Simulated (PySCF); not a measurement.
# the pair HSe···HSe at 6 levels

Aim: a comparison of 6 runs (UPBE0/STO-3G, wB97X-V/STO-3G, MP2/STO-3G, UMP2/STO-3G, QCISD(T)/STO-3G, FCI/STO-3G) of the pair HSe···HSe. 

The results are computed with PySCF 2.14.0.

9 further runs of the same task are left out: 5 that didn't finish, 4 set aside as unsound or not needed.

## 1. The system as given

The species is H2Se2 (4 atoms), meant as a singlet with charge 0. The Se1–Se2 distance was set to 5.010 Å, away from the relaxed value.

Bond lengths: Se1–H3 1.458 Å, Se2–H4 1.458 Å.

## 2. The energy at UPBE0/STO-3G (run 1)

job.py

```python
from pyscf import gto, dft

mol = gto.M(
    atom='Se -3.575768 -0.257786 -1.544901; Se 1.180770 -0.391040 0.023760; H -3.702578 1.190724 -1.646221; H 0.908650 -0.396530 1.456110',
    basis='sto-3g',
    spin=0,
    max_memory=1860,
    verbose=3,
)

ks = dft.UKS(mol, xc='pbe0')
ks.grids.level = 5
ks.conv_tol = 1e-10
ks.kernel()
if not ks.converged:
    ks = ks.newton().run(ks.mo_coeff, ks.mo_occ)
for _ in range(3):
    mo, _, stable, _ = ks.stability(return_status=True)
    if stable:
        break
    ks.kernel(ks.make_rdm1(mo, ks.mo_occ))

e_tot = ks.e_tot
print('E = %.10f Eh' % e_tot)
```

Command:

```bash
$ OMP_NUM_THREADS=1 python job.py
```

Log:

```text
WARN: HOMO -0.568651816028217 >= LUMO -0.568644539913054

WARN: HOMO -0.0215684636605286 >= LUMO -0.0223364594599624

SCF not converged.
SCF energy = -4750.3567344983 after 50 cycles  <S^2> = 0.99950153  2S+1 = 2.2356221
converged SCF energy = -4750.35685062141  <S^2> = 0.99935297  2S+1 = 2.2354892
<class 'pyscf.soscf.newton_ah.SecondOrderUKS'> wavefunction has an internal instability

WARN: Newton solver expects mo_coeff with mo_occ as initial guess but mo_occ is not found in the arguments.
      The given argument is treated as density matrix.

converged SCF energy = -4750.39971665574  <S^2> = 1.0016607  2S+1 = 2.2375529
<class 'pyscf.soscf.newton_ah.SecondOrderUKS'> wavefunction is stable in the internal stability analysis
E = -4750.3997166557 Eh
```

Run time: 1.8 min. Hardware: 1 thread of Intel Xeon Platinum 8375C at 2.90GHz (Ice Lake), shared host; peak memory 0.41 GiB.

## 3. A single-point energy at wB97X-V/STO-3G (run 2)

mol.xyz

```xyz
4
H2Se2
Se    -3.575768    -0.257786    -1.544901
Se     1.180770    -0.391040     0.023760
H     -3.702578     1.190724    -1.646221
H      0.908650    -0.396530     1.456110
```

input.py

```python
from pyscf import gto, dft

mol = gto.M(
    atom='mol.xyz',
    verbose=3,
    basis='sto-3g',
    max_memory=1860,
    charge=0,
)

mf = dft.RKS(mol)
mf.xc = 'wb97x-v'
mf.nlcgrids.level = 1
mf.grids.level = 5
mf.conv_tol = 1e-10
mf.kernel()
if not mf.converged:
    mf = mf.newton().run(mf.mo_coeff, mf.mo_occ)

energy = mf.e_tot
print('E(%s) = %.9f' % ('WB97X-V', energy))
```

Command:

```bash
$ OMP_NUM_THREADS=1 python input.py
```

Log:

```text
converged SCF energy = -4750.39661035014
E(WB97X-V) = -4750.396610350
```

Run time: 25 s. Hardware: 1 thread of Intel Xeon Platinum 8375C at 2.90GHz (Ice Lake), shared host; peak memory 0.24 GiB.

## 4. The energy at MP2/STO-3G (run 3)

input.xyz

```xyz
4

Se    -3.575768    -0.257786    -1.544901
Se     1.180770    -0.391040     0.023760
H     -3.702578     1.190724    -1.646221
H      0.908650    -0.396530     1.456110
```

calc.py

```python
from pyscf import gto, scf, mp

mol = gto.Mole()
mol.atom = 'input.xyz'
mol.basis = 'sto-3g'
mol.verbose = 3
mol.max_memory = 1860
mol.build()

hf = scf.RHF(mol)
hf.conv_tol = 1e-10
hf.kernel()
if not hf.converged:
    hf = hf.newton().run(hf.mo_coeff, hf.mo_occ)

pt = mp.MP2(hf, frozen=18).run()
energy = pt.e_tot
print('Final energy', energy)
```

Command:

```bash
$ OMP_NUM_THREADS=1 python calc.py
```

Log:

```text
converged SCF energy = -4748.01596781002
E(RMP2) = -4748.20372692496  E_corr = -0.187759114940195
E(SCS-RMP2) = -4748.23951121332  E_corr = -0.223543403304541
Final energy -4748.20372692496
```

Wall time 0.72 s (1 thread of Intel Xeon Platinum 8375C at 2.90GHz (Ice Lake), shared host); peak memory 0.12 GiB.

Runs 4 to 5 aren't shown in full; the table further down has their settings and results.

## 5. A single-point energy at FCI/STO-3G (run 6)

Changes to mol.xyz since step 3:

```diff
@@ -1,3 +1,3 @@
 4
-H2Se2
+
 Se    -3.575768    -0.257786    -1.544901
```

input.py

```python
from pyscf import gto, scf, mcscf
from pyscf import fci

system = gto.M(
    atom='mol.xyz',
    max_memory=1860,
    spin=0,
    charge=0,
    basis='sto-3g',
    verbose=4,
)

mf = scf.RHF(system)
mf.conv_tol = 1e-10
mf.kernel()
if not mf.converged:
    mf = mf.newton().run(mf.mo_coeff, mf.mo_occ)

cas = mcscf.CASCI(mf, mf.mo_coeff.shape[-1] - 18, (system.nelec[0] - 18, system.nelec[1] - 18))  # full CI above the frozen core
cas.fcisolver = fci.direct_spin0.FCI(system)  # even spin states alone
cas.kernel()
print('<S^2> = %.4f' % cas.fcisolver.spin_square(cas.ci, cas.ncas, cas.nelecas)[0])
etot = cas.e_tot
print('E = %.10f Eh' % etot)
```

Command:

```bash
$ OMP_NUM_THREADS=1 python input.py
```

Log:

```text
PySCF version 2.14.0

[INPUT] num. atoms = 4
[INPUT] num. electrons = 70
[INPUT] charge = 0
[INPUT] spin (= nelec alpha-beta = 2S) = 0
[INPUT] symmetry False subgroup None
[INPUT] Mole.unit = angstrom
[INPUT] Symbol           X                Y                Z      unit          X                Y                Z       unit  Magmom
[INPUT]  1 Se    -3.575768000000  -0.257786000000  -1.544901000000 AA   -6.757222204984  -0.487144938747  -2.919439779567 Bohr   0.0
[INPUT]  2 Se     1.180770000000  -0.391040000000   0.023760000000 AA    2.231331916103  -0.738958503750   0.044899892720 Bohr   0.0
[INPUT]  3 H     -3.702578000000   1.190724000000  -1.646221000000 AA   -6.996858374840   2.250142249947  -3.110906830508 Bohr   0.0
[INPUT]  4 H      0.908650000000  -0.396530000000   1.456110000000 AA    1.717099643086  -0.749333100174   2.751649107240 Bohr   0.0

nuclear repulsion = 153.536371751177
number of shells = 18
number of NR pGTOs = 114
number of NR cGTOs = 38
basis = sto-3g
ecp = {}

******** <class 'pyscf.scf.hf.RHF'> ********
method = RHF
initial guess = minao
damping factor = 0
level_shift factor = 0
DIIS = <class 'pyscf.scf.diis.CDIIS'>
diis_start_cycle = 1
diis_space = 8
diis_damp = 0
SCF conv_tol = 1e-10
SCF conv_tol_grad = None
SCF max_cycles = 50
direct_scf = True
direct_scf_tol = 1e-13
Set gradient conv threshold to 1e-05
Initial guess from minao.
init E= -4740.81340751826

WARN: HOMO -0.54809773731478 == LUMO -0.547525603371123

cycle= 1 E= -4747.94878736727  delta_E= -7.14  |g|= 0.373  |ddm|= 2.56
  HOMO = -0.127000389278956  LUMO = -0.015343173597971  gap/eV = 3.03835
cycle= 2 E= -4748.01539458552  delta_E= -0.0666  |g|= 0.0276  |ddm|= 0.76
  HOMO = -0.160246056417253  LUMO = -0.0477828486618142  gap/eV = 3.06028
cycle= 3 E= -4748.01582054894  delta_E= -0.000426  |g|= 0.00493  |ddm|= 0.0596
  HOMO = -0.16089558815957  LUMO = -0.0482733892004789  gap/eV = 3.06461
cycle= 4 E= -4748.01576775834  delta_E= 5.28e-05  |g|= 0.00903  |ddm|= 0.0476
  HOMO = -0.160939046035896  LUMO = -0.0483214053515917  gap/eV = 3.06448
cycle= 5 E= -4748.01585281616  delta_E= -8.51e-05  |g|= 0.00128  |ddm|= 0.0351
  HOMO = -0.160963745960269  LUMO = -0.0482772805647617  gap/eV = 3.06635
cycle= 6 E= -4748.01585939249  delta_E= -6.58e-06  |g|= 0.000811  |ddm|= 0.0108
  HOMO = -0.160989966940722  LUMO = -0.0482883226425928  gap/eV = 3.06677
cycle= 7 E= -4748.01586417815  delta_E= -4.79e-06  |g|= 0.000762  |ddm|= 0.00994
  HOMO = -0.160997383196509  LUMO = -0.0482571713287247  gap/eV = 3.06782
cycle= 8 E= -4748.01588290456  delta_E= -1.87e-05  |g|= 0.000692  |ddm|= 0.0417
  HOMO = -0.159812289006162  LUMO = -0.0458259155788415  gap/eV = 3.10173
cycle= 9 E= -4748.01596472738  delta_E= -8.18e-05  |g|= 0.000274  |ddm|= 0.32
  HOMO = -0.160753502620946  LUMO = -0.0477707308294504  gap/eV = 3.07442
cycle= 10 E= -4748.01596740075  delta_E= -2.67e-06  |g|= 7.24e-05  |ddm|= 0.0475
  HOMO = -0.160907018358588  LUMO = -0.0481107810057531  gap/eV = 3.06934
cycle= 11 E= -4748.01596780996  delta_E= -4.09e-07  |g|= 1.11e-05  |ddm|= 0.0272
  HOMO = -0.160960402671504  LUMO = -0.0482201001657905  gap/eV = 3.06782
cycle= 12 E= -4748.01596781002  delta_E= -6.73e-11  |g|= 6.16e-07  |ddm|= 0.000115
  HOMO = -0.160960643790429  LUMO = -0.0482206281951728  gap/eV = 3.06781
Extra cycle  E= -4748.01596781002  delta_E= 4.55e-12  |g|= 3.24e-07  |ddm|= 2.33e-06
converged SCF energy = -4748.01596781002

******** <class 'pyscf.mcscf.casci.CASCI'> ********
CAS (17e+17e, 20o), ncore = 18, nvir = 0
natorb = False
canonicalization = True
sorting_mo_energy = False
******** <class 'pyscf.fci.direct_spin0.FCISolver'> ********
max. cycles = 100
conv_tol = 1e-10
davidson only = False
linear dependence = 1e-14
level shift = 0.001
max iter space = 12
nroots = 1
pspace_size = 400
spin = None
Density matrix diagonal elements [1.99996341 1.99996336 1.99999528 1.99999531 1.99999754 1.99999752
 1.99999773 1.99999772 1.99998845 1.99998842 1.99237194 1.99227099
 1.9732979  1.97327766 1.68972826 1.6810094  1.31875376 1.30936256
 0.03504316 0.03499962]
CASCI converged
CASCI E = -4748.24061883044  E(CI) = -299.668125859092  S^2 = 0.0000000
<S^2> = 0.0000
E = -4748.2406188304 Eh
```

Wall time 2.4 min (1 thread of Intel Xeon Platinum 8375C at 2.90GHz (Ice Lake), shared host); peak memory 0.4 GiB.

## 6. The series

| run | level | follow instability | nlc grid | energy (Eh) | dipole moment (D) of the reference | HOMO energy (eV) | LUMO energy (eV) | wall time |
| --- | --- | --- | --- | --- | --- | --- | --- | --- |
| 1 | UPBE0/STO-3G | yes | – | -4750.399717 | 1.50 | -3.97 | -1.34 | 1.8 min |
| 2 | wB97X-V/STO-3G | – | 1 | -4750.396610 | 1.48 | -5.26 | -2.21 | 25 s |
| 3 | MP2/STO-3G | – | – | -4748.203727 | 1.51 | -4.38 | -1.31 | 0.72 s |
| 4 | UMP2/STO-3G | yes | – | -4748.226157 | 1.51 | -6.85 | 3.74 | 1 s |
| 5 | QCISD(T)/STO-3G | – | – | -4748.240764 | 1.51 | -4.38 | -1.31 | 1.1 s |
| 6 | FCI/STO-3G | – | – | -4748.240619 | 1.51 | -4.38 | -1.31 | 2.4 min |

## 7. Summary of results

```
                                           quantity           value
                                run 6: total energy  -4748.24062 Eh
        run 6: dipole moment (Hartree–Fock density)          1.51 D
         run 6: HOMO energy (Hartree–Fock orbitals)        -4.38 eV
         run 6: LUMO energy (Hartree–Fock orbitals)        -1.31 eV
       run 6: HOMO–LUMO gap (Hartree–Fock orbitals)         3.07 eV
run 6: correlation energy (18 core orbitals frozen)      -224.7 mEh
```

What this shows: Against full CI in this basis: MP2 +36.9 mEh; UMP2 +14.5 mEh; QCISD(T) -0.1 mEh. Totals of different functionals can't be ranked against each other. In runs 1, 2, 3, 4, 5, 6 the basis is minimal, so the values are rough. In runs 2, 3, 5 a closed-shell determinant meets a far-stretched bond, which it describes badly. Spin contamination of the reference: run 4 ⟨S²⟩ = 1.01, run 1 ⟨S²⟩ = 1.00. Where it is this large, the reference is a mixture of spin states, and values that rest on it are in doubt. All runs together took 4.7 min, the longest 2.4 min.
